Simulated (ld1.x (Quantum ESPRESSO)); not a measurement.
**An ultrasoft potential for molybdenum, from input to tests**

Do these settings give a usable potential? It is generated, then checked for transferability, scattering, ghosts and hardness.

The numbers are computed with ld1.x (Quantum ESPRESSO) 7.5 (PBE, scalar-relativistic, spin-unpolarised reference atom).

## Step 1: The design

The settings as typed:

```json
{"element": "molybdenum (Mo, Z = 42)", "type": "ultrasoft", "frozen core": "[Ar] 3d10", "valence charge": "14", "reference configuration": "4s2 4p6 4d5 5s1 5p0", "partial waves": "4s (bound): rcut 2.00, rcutus 2.10 bohr; 5s (bound): rcut 2.00, rcutus 2.10 bohr; 4p (bound): rcut 1.65, rcutus 1.85 bohr; 5p (bound, empty): rcut 1.65, rcutus 1.85 bohr; 4d (bound): rcut 1.10, rcutus 1.50 bohr; 4d channel at 0.05 Ry: rcut 1.10, rcutus 1.50 bohr", "local potential": "all-electron potential smoothed inside 1.20 bohr (lloc = -2)", "core correction": "a·sin(br)/r model core inside 0.95 bohr", "augmentation charge": "built from norm-conserving waves at rcut, not smoothed further"}
```

## Step 2: The generation run

File Mo.in:

```
 &input
   title='Mo', zed=42., rel=1, dft='PBE', iswitch=3,
   config='[Kr] 4d5 5s1 5p0',
   nld=3, rlderiv=2.30, eminld=-7.0, emaxld=5.0, deld=0.02
 /
 &inputp
   pseudotype=3, tm=.true., lloc=-2, rcloc=1.20,
   nlcc=.true., rcore=0.95,
   file_pseudopw='Mo.UPF', file_wfcaegen='ae.wfc', file_wfcncgen='nc.wfc', file_beta='beta', file_chi='chi', file_wfcusgen='us.wfc'
 /
6
4S  1  0   2.00   0.00  2.00  2.10  0.0
5S  2  0   1.00   0.00  2.00  2.10  0.0
4P  2  1   6.00   0.00  1.65  1.85  0.0
5P  3  1   0.00   0.00  1.65  1.85  0.0
4D  3  2   5.00   0.00  1.10  1.50  0.0
4D  3  2   0.00   0.05  1.10  1.50  0.0
 &test
   configts(1)='4s2 4p6 4d5 5s1 5p0'
 /
```

Command:

```
ld1.x < Mo.in > Mo.out
```

What the program wrote to Mo.out (without the banner and most projector matrices):

```text
     Program LD1 v.7.5
     --------------------------- All-electron run ----------------------------

     Mo
     scalar relativistic calculation

     atomic number is 42.00
     dft =PBE   lsd =0 sic =0 latt =0  beta=0.20 tr2=1.0E-14
     Exchange-correlation= PBE
                           (   1   4   3   4   0   0   0)
     mesh =1229 r(mesh) = 100.71859 a.u. xmin = -7.00 dx = 0.01250
     1 Ry =  13.60569312 eV, c = 137.03599908

     n l     nl                  e(Ry)          e(Ha)          e(eV)
     1 0     1S 1( 2.00)     -1456.9408      -728.4704    -19822.6900
     2 0     2S 1( 2.00)      -205.7692      -102.8846     -2799.6323
     2 1     2P 1( 6.00)      -183.9502       -91.9751     -2502.7696
     3 0     3S 1( 2.00)       -35.0245       -17.5123      -476.5332
     3 1     3P 1( 6.00)       -27.8740       -13.9370      -379.2445
     4 0     4S 1( 2.00)        -4.7294        -2.3647       -64.3466
     4 1     4P 1( 6.00)        -2.8286        -1.4143       -38.4852
     3 2     3D 1(10.00)       -16.2417        -8.1208      -220.9794
     4 2     4D 1( 5.00)        -0.2758        -0.1379        -3.7528
     5 0     5S 1( 1.00)        -0.3003        -0.1502        -4.0863
     5 1     5P 1( 0.00)        -0.0767        -0.0383        -1.0434

     final scf error:  3.0E-18 reached in  30 iterations

     Etot =   -8097.243804 Ry,   -4048.621902 Ha, -110168.614337 eV

     Ekin =    8348.961097 Ry,    4174.480548 Ha,  113593.402581 eV
     Encl =  -19514.479581 Ry,   -9757.239791 Ha, -265508.020635 eV
     Eh   =    3315.195666 Ry,    1657.597833 Ha,   45105.534870 eV
     Exc  =    -246.920985 Ry,    -123.460493 Ha,   -3359.531153 eV

     normalization and overlap integrals

     s(1S/1S) =  1.000000  <r> =   0.0352  <r2> =    0.0017  r(max) =   0.0229
     s(2S/2S) =  1.000000  <r> =   0.1537  <r2> =    0.0279  r(max) =   0.1303
     s(2P/2P) =  1.000000  <r> =   0.1340  <r2> =    0.0219  r(max) =   0.1041
     s(3S/3S) =  1.000000  <r> =   0.4289  <r2> =    0.2107  r(max) =   0.3819
     s(3P/3P) =  1.000000  <r> =   0.4306  <r2> =    0.2158  r(max) =   0.3771
     s(4S/4S) =  1.000000  <r> =   1.1075  <r2> =    1.3914  r(max) =   0.9874
     s(4P/4P) =  1.000000  <r> =   1.2378  <r2> =    1.7597  r(max) =   1.0777
     s(3D/3D) =  1.000000  <r> =   0.4153  <r2> =    0.2074  r(max) =   0.3246
     s(4D/4D) =  1.000000  <r> =   1.9997  <r2> =    5.0758  r(max) =   1.3838
     s(5S/5S) =  1.000000  <r> =   3.5954  <r2> =   14.9208  r(max) =   2.9295
     s(5P/5P) =  1.000000  <r> =   5.3883  <r2> =   34.4647  r(max) =   4.1055

     ------------------------ End of All-electron run ------------------------

     --------------------- Generating US pseudopotential ---------------------

      Generating local potential from pseudized AE potential:
      Matching radius rcloc =   1.2000
      Enforcing V''(0)=0 (lloc=-2)

      Local pseudo, rcloc= 1.206 Estimated cut-off energy=    21.29 Ry

      Computing core charge for nlcc:

       r > 0.95 : true rho core
       r < 0.95 : rho core = a sin(br)/r    a=   4.68  b=   2.95

      Integrated core pseudo-charge :   1.79

      Wfc   4S  rcut= 1.988  Using Troullier-Martins method
      Wfc-us  4S rcutus= 2.090  Estimated cut-off energy=    13.05 Ry

      Wfc   5S  rcut= 1.988  Using Troullier-Martins method
      Wfc-us  5S rcutus= 2.090  Estimated cut-off energy=    26.68 Ry

      Wfc   4P  rcut= 1.669  Using Troullier-Martins method
      Wfc-us  4P rcutus= 1.845  Estimated cut-off energy=    24.73 Ry

      Wfc   5P  rcut= 1.669  Using Troullier-Martins method
      Wfc-us  5P rcutus= 1.845  Estimated cut-off energy=    44.65 Ry

      Wfc   4D  rcut= 1.091  Using Troullier-Martins method
      Wfc-us  4D rcutus= 1.510  Estimated cut-off energy=    49.01 Ry

      Wfc   4D  rcut= 1.091  Using Troullier-Martins method
      Wfc-us  4D rcutus= 1.510  Estimated cut-off energy=    49.70 Ry

     ------------------- End of pseudopotential generation -------------------

     [... the all-electron block is printed once more ...]


     Computing logarithmic derivative in   2.29584
     Computing logarithmic derivative in   2.29584
     Computing the partial wave expansion
     R is outside the sphere for l=    0 j= 0.00
     R is outside the sphere for l=    0 j= 0.00
     R is outside the sphere for l=    1 j= 0.00
     R is outside the sphere for l=    1 j= 0.00
     R is outside the sphere for l=    2 j= 0.00
     R is outside the sphere for l=    2 j= 0.00

     ---------------------- Testing the pseudopotential ----------------------

     Mo
     scalar relativistic calculation

     atomic number is 42.00   valence charge is 14.00
     dft =PBE   lsd =0 sic =0 latt =0  beta=0.20 tr2=1.0E-14
     mesh =1229 r(mesh) = 100.71859 xmin = -7.00 dx = 0.01250

     n l     nl             e AE (Ry)        e PS (Ry)    De AE-PS (Ry)
     1 0     4S   1( 2.00)       -4.72938       -4.79979        0.07041  !
     2 1     4P   1( 6.00)       -2.82861       -2.89733        0.06872  !
     3 2     4D   1( 5.00)       -0.27582       -0.33590        0.06008  !
     2 0     5S   1( 1.00)       -0.30034       -0.22184       -0.07850  !
     3 1     5P   1( 0.00)       -0.07669       -0.07637       -0.00032

     eps = 8.6E-15  iter = 18

     Etot =   -8097.243804 Ry,   -4048.621902 Ha, -110168.614337 eV
     Etotps =  -139.329976 Ry,     -69.664988 Ha,   -1895.680890 eV

     Ekin =      44.631313 Ry,      22.315657 Ha,     607.239952 eV
     Encl =    -290.806004 Ry,    -145.403002 Ha,   -3956.617253 eV
     Ehrt =     112.073127 Ry,      56.036564 Ha,    1524.832578 eV
     Ecxc =     -19.028204 Ry,      -9.514102 Ha,    -258.891910 eV
     (Ecc =      -2.376499 Ry,      -1.188249 Ha,     -32.333913 eV)
     Epseu=      13.799793 Ry,       6.899896 Ha,     187.755743 eV

     ---------------------- End of pseudopotential test ----------------------
```

It took 2.2 s on 1 thread of Neoverse-V1, shared host. (Generation and the later configuration tests together.)

All-electron and pseudo partial waves u(r) = r·R(r), from the program's wave files:

| r (bohr) | 5s AE | 5s PS |
| --- | --- | --- |
| 0.105 | 0.1074 | 0.1950 |
| 0.210 | -0.0624 | 0.3754 |
| 0.315 | -0.1648 | 0.5277 |
| 0.420 | -0.0990 | 0.6416 |
| 0.525 | 0.0345 | 0.7105 |
| 0.630 | 0.1574 | 0.7320 |
| 0.735 | 0.2362 | 0.7078 |
| 0.840 | 0.2656 | 0.6437 |
| 0.945 | 0.2523 | 0.5480 |
| 1.050 | 0.2072 | 0.4309 |
| 1.155 | 0.1414 | 0.3028 |
| 1.260 | 0.0643 | 0.1734 |
| 1.365 | -0.0171 | 0.0504 |
| 1.470 | -0.0977 | -0.0608 |
| 1.575 | -0.1743 | -0.1575 |
| 1.680 | -0.2450 | -0.2393 |
| 1.785 | -0.3085 | -0.3076 |
| 1.890 | -0.3647 | -0.3649 |
| 1.995 | -0.4133 | -0.4133 |
| 2.100 | -0.4547 | -0.4547 |
| 2.205 | -0.4893 | -0.4893 |
| 2.310 | -0.5177 | -0.5177 |
| 2.415 | -0.5403 | -0.5403 |
| 2.520 | -0.5578 | -0.5578 |
| 2.625 | -0.5706 | -0.5706 |
| 2.730 | -0.5793 | -0.5793 |

(Part 1 of 2 ends here.)
